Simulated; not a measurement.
# ClGeH2S: the cost of one run

Computed with an electronic-structure code through its Python package. Level of theory: r2SCAN+D3(BJ)/def2-SVP.

### 1 The structure

Bond lengths: S1–Ge2 2.154 Å, Ge2–Cl3 2.160 Å, S1–H4 1.396 Å, Ge2–H5 1.537 Å. Angles: S1–Ge2–Cl3 109.1°, S1–Ge2–H5 109.8°, Cl3–Ge2–H5 109.8°, Ge2–S1–H4 92.2°.

The script holds or builds the structure itself.

### 2 The script

scan.py

```python
"""Stretching a bond of ClGeH2S, the rest held rigid."""

import dft as az
from ase import Atoms
import numpy as np


def main() -> None:
    atoms = Atoms(["S", "Ge", "Cl", "H", "H"], positions=[
        (-1.4636, 0.5078, 0.2406),
        (0.4284, -0.5141, 0.3703),
        (1.663, 0.0731, -1.3016),
        (-1.7073, 0.0074, -1.0393),
        (1.1294, -0.1478, 1.6885),
    ])
    geometry = az.Crystal.molecule_from_ase(atoms)

    symbols = [site.symbol for site in geometry.cartesian_sites]
    start = np.array([site.position_ang for site in geometry.cartesian_sites])
    axis = (start[2] - start[1]) / np.linalg.norm(start[2] - start[1])
    moving = [2]
    lengths, energies = [1.901, 1.987, 2.073, 2.16, 2.246, 2.332, 2.419, 2.548], []
    for length in lengths:
        xyz = start.copy()
        xyz[moving] += (length - np.linalg.norm(start[2] - start[1])) * axis
        point = az.Crystal.molecule()
        for symbol, place in zip(symbols, xyz):
            point = point.atom(symbol, place.tolist())
        calculation = (
            point.calculation()
            .basis(gaussian="def2-SVP")  # the orbital basis, by name
            .functional("r2scan", dispersion="d3bj")
            .spin("collinear", total=1)  # two spin channels
        )
        summary = calculation.run(threads=1, backend="cpu").report
        energies.append(summary["free_energy_ev"])
        print(f"r = {length:6.3f} A  E = {energies[-1]:.5f} eV  <S^2> = {abs(summary['mean_field']['state']['spin_squared']):.3f}")

    # quartic fit about the minimum
    fit = np.polynomial.Polynomial.fit(lengths, np.array(energies) - min(energies), 4).convert()
    roots = [r.real for r in fit.deriv().roots() if abs(r.imag) < 1e-9 and fit.deriv(2)(r.real) > 0]
    r_e = min(roots, key=lambda r: abs(r - lengths[int(np.argmin(energies))]))
    print(f"minimum of the fit at {r_e:.4f} A, force constant {fit.deriv(2)(r_e):.2f} eV/A^2")


if __name__ == "__main__":
    main()
```

### 3 What the engine is handed

The engine receives this input (first run):

```yaml
crystal:
  periodic: [false, false, false]
  atoms:
    - { symbol: S, position_ang: [-1.4636, 0.5078, 0.2406] }
    - { symbol: Ge, position_ang: [0.4284, -0.5141, 0.3703] }
    - { symbol: Cl, position_ang: [1.5151148175330829, 0.002762903657400173, -1.1013333253147264] }
    - { symbol: H, position_ang: [-1.7073, 0.0074, -1.0393] }
    - { symbol: H, position_ang: [1.1294, -0.1478, 1.6885] }
basis:
  gaussian:
    orbitals: def2-SVP
hamiltonian:
  xc: r2scan
  dispersion: d3bj
magnetization:
  spin_polarized: true
  initial_magnetization: 1.0
```

### 4 Launch

Run with:

```
$ python scan.py
```

What time and memory should one allow on 1 thread of Arm Neoverse V2, shared host?

About 61 s, with a peak of 0.25 GiB.
